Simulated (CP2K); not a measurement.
**PM6 run of CH4AlNO (SMILES [NH2][Al]1[CH2][O]1)**

What is the energy difference between two shapes of CH4AlNO at PM6? The job is set up through an ASE script.

Program for the calculation: CP2K 2026.2.

2 further runs of the same task are left out: 1 that didn't finish, 1 set aside as unsound or not needed.

### Step 1. Starting point

CH4AlNO: 8 atoms, total charge 0, spin state singlet. As SMILES, `[NH2][Al]1[CH2][O]1`. The shape comes from GFN2-xTB, which is rough for such elements, and wasn't checked as a minimum.

Bond lengths: N1–Al2 1.767 Å, Al2–C3 1.904 Å, Al2–O4 1.675 Å, N1–H5 1.014 Å, N1–H6 1.011 Å, C3–H7 1.088 Å, C3–H8 1.088 Å. Angles: N1–Al2–C3 160.8°, N1–Al2–O4 147.0°, C3–Al2–O4 52.2°, Al2–N1–H5 123.4°, Al2–N1–H6 126.6°, Al2–C3–H7 124.4°, Al2–C3–H8 125.1°, H5–N1–H6 110.0°, H7–C3–H8 110.4°. A long bond or contact: C3–O4 1.588 Å.

### Step 2. Energy and forces at PM6

Input file calc.py:

```python
import numpy as np
from ase import Atoms
from ase.calculators.cp2k import CP2K

atoms = Atoms(['N', 'Al', 'C', 'O', 'H', 'H', 'H', 'H'],
              positions=[(-0.983500, 1.657550, -0.377550),
                         (-0.136060, 0.121190, -0.171520),
                         (0.917200, -1.262140, 0.605160),
                         (0.246170, -1.370970, -0.829980),
                         (-1.532080, 1.885820, -1.198660),
                         (-1.020480, 2.419870, 0.285250),
                         (0.518190, -2.071270, 1.213220),
                         (1.990550, -1.380040, 0.474070)])
atoms.set_cell([19.5, 20.5, 18.4])
atoms.center()
cp2k_input = """
&FORCE_EVAL
  METHOD QUICKSTEP
  &DFT
    CHARGE 0
    MULTIPLICITY 1
    &QS
      METHOD PM6
      EPS_DEFAULT 1.0E-10
      &SE
        &COULOMB
          CUTOFF [angstrom] 50
          RC_RANGE [angstrom] 0
        &END COULOMB
        &EXCHANGE
          CUTOFF [angstrom] 50
          RC_RANGE [angstrom] 0
        &END EXCHANGE
      &END SE
    &END QS
    &POISSON
      PERIODIC NONE
      POISSON_SOLVER ANALYTIC
    &END POISSON
    &SCF
      SCF_GUESS ATOMIC
      EPS_SCF 1.0E-07
      MAX_SCF 40
      &OT ON
        MINIMIZER DIIS
        PRECONDITIONER FULL_SINGLE_INVERSE
      &END OT
      &OUTER_SCF
        EPS_SCF 1.0E-07
        MAX_SCF 10
      &END OUTER_SCF
    &END SCF
    &PRINT
      &MOMENTS
        PERIODIC F
        REFERENCE COM
        MAX_MOMENT 1
      &END MOMENTS
      &MO_CUBES
        NLUMO 5
        NHOMO -1
        WRITE_CUBE F
      &END MO_CUBES
      &HIRSHFELD OFF
      &END HIRSHFELD
    &END PRINT
  &END DFT
  &SUBSYS
  &END SUBSYS
&END FORCE_EVAL
"""
calculator = CP2K(command="cp2k.psmp -s", label="mol", inp=cp2k_input, basis_set=None, basis_set_file=None, potential_file=None, pseudo_potential=None, xc=None, cutoff=None, max_scf=None, charge=None, uks=False,
            force_eval_method=None, print_level="LOW", poisson_solver=None, stress_tensor=False)
atoms.calc = calculator
print("E / eV:", round(atoms.get_potential_energy(), 6))
forces = atoms.get_forces()
print(np.array2string(forces, precision=5, suppress_small=True))
print("largest force / (eV/A): %.4f" % np.linalg.norm(forces, axis=1).max())
```

The run is started by

```
$ OMP_NUM_THREADS=1 python calc.py
```

Output:

```text
E / eV: -697.990138
[[ 0.48552 -0.74319  0.18721]
 [-1.6021   3.50576  0.18187]
 [ 0.52182 -1.37908 -0.23638]
 [ 0.52895 -1.65176 -0.51886]
 [ 0.06574 -0.30077 -0.14428]
 [ 0.22645 -0.2251   0.24641]
 [-0.07314  0.40205  0.12828]
 [-0.15323  0.3921   0.15574]]
largest force / (eV/A): 3.8588
```

mol.out:

```text
CP2K| version string:                                       CP2K version 2026.2
 CP2K| Input file name                                                   mol.inp

[... 19 lines left out ...]
 *** WARNING in qs_kind_types.F:2264 :: Information provided in the input ***
[... 8 lines left out ...]
 *** WARNING in qs_kind_types.F:2264 :: Information provided in the input ***
[... 87 lines left out ...]
  Heat of formation [kcal/mol]:                                -6.46449894869561
[... 23 lines left out ...]
  *** SCF run converged in    14 steps ***
[... 11 lines left out ...]
  outer SCF iter =    2 RMS gradient =   0.74E-07 energy =        -25.6506666924
[... 3 lines left out ...]
 SE_DIPOLE| Moment [a.u.]           0.51342731      -1.48538939      -0.44111147
[... 3 lines left out ...]
 *** WARNING in qs_scf_post_se.F:140 :: Printing of MO cube files not ***
[... 28 lines left out ...]
 -------------------------------------------------------------------------------
```

Run time: 2.2 s. Hardware: 1 thread of Arm Neoverse N1, shared host; peak memory 0.14 GiB.

### Step 3. The distorted shape at the same level

Input file cp2k_ase.py:

```python
import numpy as np
from ase import Atoms
from ase.calculators.cp2k import CP2K

atoms = Atoms(['N', 'Al', 'C', 'O', 'H', 'H', 'H', 'H'],
              positions=[(-0.974815, 1.610739, -0.352087),
                         (-0.150762, 0.101692, -0.122545),
                         (0.967544, -1.231999, 0.619541),
                         (0.232046, -1.366199, -0.811191),
                         (-1.545169, 1.914159, -1.189387),
                         (-1.027429, 2.407442, 0.262506),
                         (0.522319, -2.073353, 1.194013),
                         (1.987375, -1.377698, 0.444787)])
atoms.set_cell([19.5, 20.5, 18.4])
atoms.center()
inp = """
&FORCE_EVAL
  METHOD QUICKSTEP
  &DFT
    CHARGE 0
    MULTIPLICITY 1
    ! Quickstep
    &QS
      METHOD PM6
      EPS_DEFAULT 1.0E-10
      &SE
        &COULOMB
          CUTOFF [angstrom] 50
          RC_RANGE [angstrom] 0
        &END COULOMB
        &EXCHANGE
          CUTOFF [angstrom] 50
          RC_RANGE [angstrom] 0
        &END EXCHANGE
      &END SE
    &END QS
    &POISSON
      PERIODIC NONE
      POISSON_SOLVER ANALYTIC
    &END POISSON
    ! SCF settings
    &SCF
      SCF_GUESS ATOMIC
      EPS_SCF 1.0E-07
      MAX_SCF 40
      &OT ON
        MINIMIZER DIIS
        PRECONDITIONER FULL_SINGLE_INVERSE
      &END OT
      &OUTER_SCF
        EPS_SCF 1.0E-07
        MAX_SCF 10
      &END OUTER_SCF
    &END SCF
    &PRINT
      &MOMENTS
        PERIODIC F
        REFERENCE COM
        MAX_MOMENT 1
      &END MOMENTS
      &MO_CUBES
        NLUMO 5
        NHOMO -1
        WRITE_CUBE F
      &END MO_CUBES
      &HIRSHFELD OFF
      &END HIRSHFELD
    &END PRINT
  &END DFT
  &SUBSYS
  &END SUBSYS
&END FORCE_EVAL
"""
calculator = CP2K(command="cp2k.psmp -s", label="run", inp=inp, basis_set=None, basis_set_file=None, potential_file=None, pseudo_potential=None, xc=None, cutoff=None, max_scf=None, charge=None, uks=False,
            force_eval_method=None, print_level="LOW", poisson_solver=None, stress_tensor=False)
atoms.calc = calculator
e = atoms.get_potential_energy()
f = atoms.get_forces()
print(f"energy = {e:.6f} eV")
print("forces (eV/angstrom):")
for s, v in zip(atoms.get_chemical_symbols(), f):
    print(f"{s:2s} {v[0]:10.5f} {v[1]:10.5f} {v[2]:10.5f}")
```

The run is started by

```
$ OMP_NUM_THREADS=1 python cp2k_ase.py
```

Output:

```text
energy = -697.807218 eV
forces (eV/angstrom):
N    -0.81371    0.84440   -0.72129
Al   -1.47423    3.41747   -0.01604
C    -0.82706   -2.16242   -0.07974
O     0.72143   -1.84390   -0.54909
H     0.71187   -1.07234    0.44802
H     0.44204   -0.23138    0.65685
H     0.33047    0.72183    0.14694
H     0.90918    0.32634    0.11436
```

run.out:

```text
CP2K| version string:                                       CP2K version 2026.2
 CP2K| Input file name                                                   run.inp

[... 19 lines left out ...]
 *** WARNING in qs_kind_types.F:2264 :: Information provided in the input ***
[... 8 lines left out ...]
 *** WARNING in qs_kind_types.F:2264 :: Information provided in the input ***
[... 87 lines left out ...]
  Heat of formation [kcal/mol]:                                -2.23547277954512
[... 23 lines left out ...]
  *** SCF run converged in    15 steps ***
[... 11 lines left out ...]
  outer SCF iter =    2 RMS gradient =   0.98E-07 energy =        -25.6439445084
[... 3 lines left out ...]
 SE_DIPOLE| Moment [a.u.]           0.59316667      -1.51356129      -0.47031060
[... 3 lines left out ...]
 *** WARNING in qs_scf_post_se.F:140 :: Printing of MO cube files not ***
[... 28 lines left out ...]
 -------------------------------------------------------------------------------
```

Wall time 2.1 s (1 thread of Arm Neoverse N1, shared host); peak memory 0.14 GiB.

### Step 4. Summary of results

Level: PM6.

```
                              quantity          value
             first shape: total energy   -25.65067 Eh
            first shape: dipole moment         4.15 D
        first shape: heat of formation  -6.5 kcal/mol
         distorted shape: total energy   -25.64394 Eh
        distorted shape: dipole moment         4.30 D
    distorted shape: heat of formation  -2.3 kcal/mol
energy change with the atoms displaced       0.183 eV
```

**Reading.** With the atoms displaced the energy rises by 0.18 eV (17.6 kJ/mol). The first shape isn't relaxed at this level, so the change isn't measured from a minimum.
